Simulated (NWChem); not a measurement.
# BP86/pcseg-2 run of SiH3F (SMILES F[SiH3])

What is the electronic atomisation energy of SiH3F at BP86/pcseg-2? 

Program for the calculation: NWChem 7.3.0.

**1. The molecule**

SiH3F has 5 atoms, charge 0, and is taken as a singlet. As SMILES, `F[SiH3]`. The shape is that of a PBE0-D4/def2-TZVP optimisation.

Bond lengths: F1–Si2 1.600 Å, Si2–H3 1.482 Å, Si2–H4 1.482 Å, Si2–H5 1.482 Å. Angles: F1–Si2–H3 108.3°, F1–Si2–H4 108.3°, F1–Si2–H5 108.3°, H3–Si2–H4 110.6°, H3–Si2–H5 110.6°, H4–Si2–H5 110.6°.

**2. A single-point energy at BP86/pcseg-2 (run 1)**

run.nw

```
start run
title "FH3Si"
memory total 2200 mb
charge 0

geometry units au noautosym nocenter noautoz
  F     -2.40864492     0.30764741     1.62138501
  Si     0.08182514    -0.03647171    -0.05801459
  H     -0.69504127    -0.36396125    -2.72819761
  H      1.45244350    -2.30149745     0.85340032
  H      1.66390385     2.25519916     0.23319220
end

basis spherical bse
  * library pcseg-2
end

dft
  xc becke88 perdew86
  grid fine
  convergence energy 1e-08
  iterations 100
  mulliken
  print low
end

task dft
```

The run is started by

```console
$ nwchem run.nw > run.out
```

Output:

```text
[...]
 d= 0,ls=0.0,diis     1   -391.2198522575 -4.54D+02  8.42D-03  7.19D-01     2.5
[...]
 d= 0,ls=0.0,diis    10   -391.2741640667 -3.62D-10  4.80D-08  8.00D-11    19.4
         Total DFT energy =     -391.274164066739
      One electron energy =     -667.945585618729
           Coulomb energy =      246.186720611060
    Exchange-Corr. energy =      -32.558106353196
 Nuclear repulsion energy =       63.042807294127
[...]
      Total Density - Mulliken Population Analysis
     ---------------------------------------------
    Atom       Charge   Shell Charges
 -----------   ------   -------------------------------------------------------
    1 F    9     9.39   2.00  0.64  0.94  0.36  2.39  2.21  0.84  0.00  0.01  0.00
    2 Si  14    13.22   2.01  0.45  1.52  0.81  0.39  5.90  0.63  1.15  0.08  0.01  0.24  0.03
    3 H    1     1.13   0.41  0.57  0.14  0.00  0.01  0.00
    4 H    1     1.13   0.41  0.57  0.14  0.00  0.01  0.00
    5 H    1     1.13   0.41  0.57  0.14  0.00  0.01  0.00
[...]
```

Wall time 20 s (1 thread of Intel Xeon at 2.60GHz (Ice Lake), shared host); peak memory 0.12 GiB.

**3. The F atom, same level (run 2)**

test.nw

```
start test
memory 2200 mb
geometry units angstrom noautosym nocenter noautoz
 F      0.000000     0.000000     0.000000
end
basis spherical bse
 * library pcseg-2
end
dft
 xc becke88 perdew86
 mult 2
 grid fine
 convergence energy 1e-08
 maxiter 100
 mulliken
 print low
end
task dft energy
```

Run the same way, it converges to -99.76063 Eh (log not shown).

Run 3 isn't shown in full; the table further down has it.

**4. The Si atom at the same level (run 4)**

a.nw

```
start a
title "Si BP86"
memory 2200 mb
charge 0

geometry units angstroms noautosym nocenter noautoz
 Si    0.000000    0.000000    0.000000
end

basis spherical bse
 * library pcseg-2
end

dft
 xc becke88 perdew86
 mult 3
 grid fine
 convergence energy 1e-08
 maxiter 100
 mulliken
 noprint "final vectors analysis"
end

task dft energy
```

Run the same way, it converges to -289.40401 Eh (log not shown).

**5. The series**

| run | level | partner | energy (Eh) | wall time |
| --- | --- | --- | --- | --- |
| 1 | BP86/pcseg-2 | base | -391.274164 | 20 s |
| 2 | UBP86/pcseg-2 | atoms | -99.760632 | 1.1 s |
| 3 | UBP86/pcseg-2 | atoms | -0.500257 | 0.64 s |
| 4 | UBP86/pcseg-2 | atoms | -289.404006 | 3.9 s |

**6. Outcome**

At BP86/pcseg-2:

```
                     quantity          value
        Si atom: total energy  -289.40401 Eh
                Si atom: ⟨S²⟩          2.002
electronic atomisation energy      16.565 eV
```

In words: Taking the molecule apart into free atoms costs 16.57 eV (1598 kJ/mol), before zero-point energy and without spin-orbit coupling. All runs together took 26 s, the longest 20 s.
